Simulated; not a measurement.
# GaHBrO (SMILES [OH][Ga][Br]) at UCCSD/def2-SVPD

Aim: the vertical ionisation energy of GaHBrO at UCCSD/def2-SVPD, from 2 runs. 

The calculation is run with an electronic-structure code.

30 further runs of the same task are left out: 30 set aside as unsound or not needed. Runs told in other sessions of the task aren't counted.

## (1) The structure to begin with

GaHBrO: 4 atoms, total charge 0, spin state doublet. As SMILES, `[OH][Ga][Br]`. The coordinates come from a PBE0-D4/def2-TZVP relaxation.

Bond lengths: O1–Ga2 1.795 Å, Ga2–Br3 2.313 Å, O1–H4 0.961 Å. Angles: O1–Ga2–Br3 116.0°, Ga2–O1–H4 114.2°.

## (2) The energy at UCCSD/def2-SVPD

input.yaml reads:

```yaml
crystal:
  periodic: [false, false, false]
  atoms:
    - {symbol: O, position_ang: [-0.945400, 0.045500, -0.527800]}
    - {symbol: Ga, position_ang: [0.607600, 0.441600, 0.280200]}
    - {symbol: Br, position_ang: [1.823300, -1.358700, 1.075700]}
    - {symbol: H, position_ang: [-1.429900, 0.811300, -0.848400]}
basis:
  gaussian:
    orbitals: def2-SVPD
magnetization:
  spin_polarized: true
  initial_magnetization: 1
correlation:
  method: ccsd
  frozen_orbitals: {Br: 9, Ga: 9, H: 0, O: 1}
accuracy: high
scf:
  omitted_lower_state_checks: [cluster_reference, increment]
```

Launch:

```bash
$ dft run input.yaml --threads 1 --pin off --max-ram 2610MiB --events-out events.jsonl --progress --plain --runs-dir runs
```

The log of the run:

```text
Warning: RAYON_NUM_THREADS=1 ignored (pool sized by the plan → 1); use --threads N
Functional definition: HF
  name "HF"
  exchange = exact_x
  correlation = 0
these checks for a lower state are left out or cut short: cluster_reference, increment
1980 factors; integrals over basis functions are off by at most 4.6e-9 eV
mean field evaluation 1: about -124367.8823 eV, gradient 2.7e1 eV
mean field evaluation 2: about -124367.9198 eV, gradient 2.7e1 eV
mean field evaluation 4: about -124371.3463 eV, gradient 2.4e0 eV
mean field evaluation 8: about -124371.4702 eV, gradient 2.3e-1 eV
mean field evaluation 16: about -124371.4721 eV, gradient 5.1e-7 eV
mean field -124371.47206115 eV, -4570.5672962356 hartree, gradient 2.3e-8 eV, S^2 0.758202; 0 other end points of the search recorded, 0 dependent functions left out
19 core orbitals not correlated: weight in the atoms' cores, before any rotation towards them, 1.000 or more for the frozen orbitals, at most 0.000 for the correlated occupied ones
reference -124371.47206115 eV, -4570.5672962356 hartree; 19, 18 occupied and 72, 73 virtual orbitals, 1980 factors
second order -17.16220420 eV of doubles, -0.00000000 eV of singles
cycle   1  -16.44965723 eV  change    7.1e-1 eV  update   1.1e-1
cycle   2  -16.91998754 eV  change   -4.7e-1 eV  update   3.6e-2
cycle   3  -17.02590031 eV  change   -1.1e-1 eV  update   2.1e-2
cycle   4  -17.01338599 eV  change    1.3e-2 eV  update   6.7e-3
cycle   5  -17.01009349 eV  change    3.3e-3 eV  update   3.5e-3
cycle   6  -17.01228916 eV  change   -2.2e-3 eV  update   1.3e-3
cycle   7  -17.01228022 eV  change    8.9e-6 eV  update   5.6e-4
cycle   8  -17.01230732 eV  change   -2.7e-5 eV  update   2.4e-4
cycle   9  -17.01237808 eV  change   -7.1e-5 eV  update   1.1e-4
cycle  10  -17.01234059 eV  change    3.7e-5 eV  update   4.4e-5
cycle  11  -17.01234496 eV  change   -4.4e-6 eV  update   2.0e-5
cycle  12  -17.01235832 eV  change   -1.3e-5 eV  update   9.0e-6
cycle  13  -17.01235667 eV  change    1.6e-6 eV  update   4.1e-6
cycle  14  -17.01235884 eV  change   -2.2e-6 eV  update   1.7e-6
cycle  15  -17.01235917 eV  change   -3.3e-7 eV  update   6.7e-7
cycle  16  -17.01235907 eV  change    9.9e-8 eV  update   3.2e-7
cycle  17  -17.01235910 eV  change   -2.6e-8 eV  update   1.4e-7
cycle  18  -17.01235908 eV  change    1.9e-8 eV  update   7.5e-8
cycle  19  -17.01235911 eV  change   -3.1e-8 eV  update   4.4e-8
cycle  20  -17.01235911 eV  change   -4.9e-9 eV  update   2.9e-8
cycle  21  -17.01235893 eV  change    1.8e-7 eV  update   9.1e-8
cycle  22  -17.01235897 eV  change   -3.9e-8 eV  update   2.3e-8
cycle  23  -17.01235896 eV  change    1.1e-8 eV  update   8.2e-9
cycle  24  -17.01235896 eV  change  -5.8e-10 eV  update   3.8e-9
Total energy: -124388.48442010 eV, -4571.1924888958 hartree
Checks for a lower state left out: cluster_reference, increment
```

Run time: 2.5 min. Hardware: 1 thread of Arm Neoverse V1, shared host; peak memory 1.7 GiB.

## (3) The singlet cation

Edit input.yaml of step 2 so:

```diff
@@ -10,5 +10,2 @@
     orbitals: def2-SVPD
-magnetization:
-  spin_polarized: true
-  initial_magnetization: 1
 correlation:
@@ -16,4 +13,5 @@
   frozen_orbitals: {Br: 9, Ga: 9, H: 0, O: 1}
-accuracy: high
 scf:
   omitted_lower_state_checks: [cluster_reference, increment]
+accuracy: high
+total_charge: 1
```

Launch:

```bash
$ dft run input.yaml --threads 1 --pin off --max-ram 2610MiB --events-out events.jsonl --progress --plain --runs-dir runs
```

The log of the run:

```text
Warning: RAYON_NUM_THREADS=1 ignored (pool sized by the plan → 1); use --threads N
[... 4 set-up lines as earlier in the session ...]
these checks for a lower state are left out or cut short: cluster_reference, increment
1979 factors; integrals over basis functions are off by at most 4.6e-9 eV
mean field evaluation 1: about -124355.2314 eV, gradient 6.1e1 eV
mean field evaluation 2: about -124355.2726 eV, gradient 6.1e1 eV
mean field evaluation 4: about -124362.6393 eV, gradient 4.7e0 eV
mean field evaluation 8: about -124362.7198 eV, gradient 5.3e-1 eV
mean field evaluation 16: about -124362.7232 eV, gradient 9.1e-7 eV
mean field -124362.72323777 eV, -4570.2457829068 hartree, gradient 2.2e-8 eV, S^2 0.000000; 2 other end points of the search recorded, 0 dependent functions left out
19 core orbitals not correlated: weight in the atoms' cores, before any rotation towards them, 1.000 or more for the frozen orbitals, at most 0.000 for the correlated occupied ones
reference -124362.72323777 eV, -4570.2457829068 hartree; 18, 18 occupied and 73, 73 virtual orbitals, 1979 factors
second order -17.26201420 eV of doubles, -0.00000000 eV of singles
cycle   1  -16.42411789 eV  change    8.4e-1 eV  update   1.3e-1
cycle   2  -16.93713703 eV  change   -5.1e-1 eV  update   4.9e-2
cycle   3  -17.07741009 eV  change   -1.4e-1 eV  update   2.9e-2
cycle   4  -17.06674303 eV  change    1.1e-2 eV  update   1.0e-2
cycle   5  -17.05466403 eV  change    1.2e-2 eV  update   4.8e-3
cycle   6  -17.05816213 eV  change   -3.5e-3 eV  update   2.5e-3
cycle   7  -17.05854283 eV  change   -3.8e-4 eV  update   1.3e-3
cycle   8  -17.05785263 eV  change    6.9e-4 eV  update   6.9e-4
cycle   9  -17.05820763 eV  change   -3.6e-4 eV  update   3.3e-4
cycle  10  -17.05823963 eV  change   -3.2e-5 eV  update   1.5e-4
cycle  11  -17.05815615 eV  change    8.3e-5 eV  update   6.9e-5
cycle  12  -17.05823689 eV  change   -8.1e-5 eV  update   2.9e-5
cycle  13  -17.05821165 eV  change    2.5e-5 eV  update   1.2e-5
cycle  14  -17.05822562 eV  change   -1.4e-5 eV  update   5.6e-6
cycle  15  -17.05822759 eV  change   -2.0e-6 eV  update   2.0e-6
cycle  16  -17.05822739 eV  change    2.0e-7 eV  update   7.8e-7
cycle  17  -17.05822773 eV  change   -3.4e-7 eV  update   4.2e-7
cycle  18  -17.05822765 eV  change    7.8e-8 eV  update   1.6e-7
cycle  19  -17.05822769 eV  change   -3.8e-8 eV  update   8.1e-8
cycle  20  -17.05822768 eV  change    8.8e-9 eV  update   4.4e-8
cycle  21  -17.05822791 eV  change   -2.3e-7 eV  update   1.3e-7
cycle  22  -17.05822792 eV  change   -4.9e-9 eV  update   4.4e-8
cycle  23  -17.05822792 eV  change    2.2e-9 eV  update   1.8e-8
cycle  24  -17.05822792 eV  change   -5.7e-9 eV  update   9.0e-9
cycle  25  -17.05822792 eV  change    1.8e-9 eV  update   3.3e-9
Total energy: -124379.78146570 eV, -4570.8726612204 hartree
Checks for a lower state left out: cluster_reference, increment
```

Wall time 44 s (1 thread of Arm Neoverse V1, shared host); peak memory 0.74 GiB.

## (4) What came out

Level: UCCSD/def2-SVPD, 19 core orbitals frozen.

```
                                                    quantity           value
                                doublet GaHBrO: total energy  -4571.19249 Eh
doublet GaHBrO: correlation energy (19 core orbitals frozen)      -625.2 mEh
           doublet GaHBrO: ⟨S²⟩ of the reference determinant           0.758
                               doublet GaHBrO: T1 diagnostic           0.015
                                singlet cation: total energy  -4570.87266 Eh
singlet cation: correlation energy (19 core orbitals frozen)      -626.9 mEh
                               singlet cation: T1 diagnostic           0.018
          vertical ionisation energy (to the singlet cation)        8.703 eV
```

In words: Removing an electron at fixed nuclei costs 8.70 eV (840 kJ/mol). Only the singlet of the ionised species was computed; a triplet could lie lower.
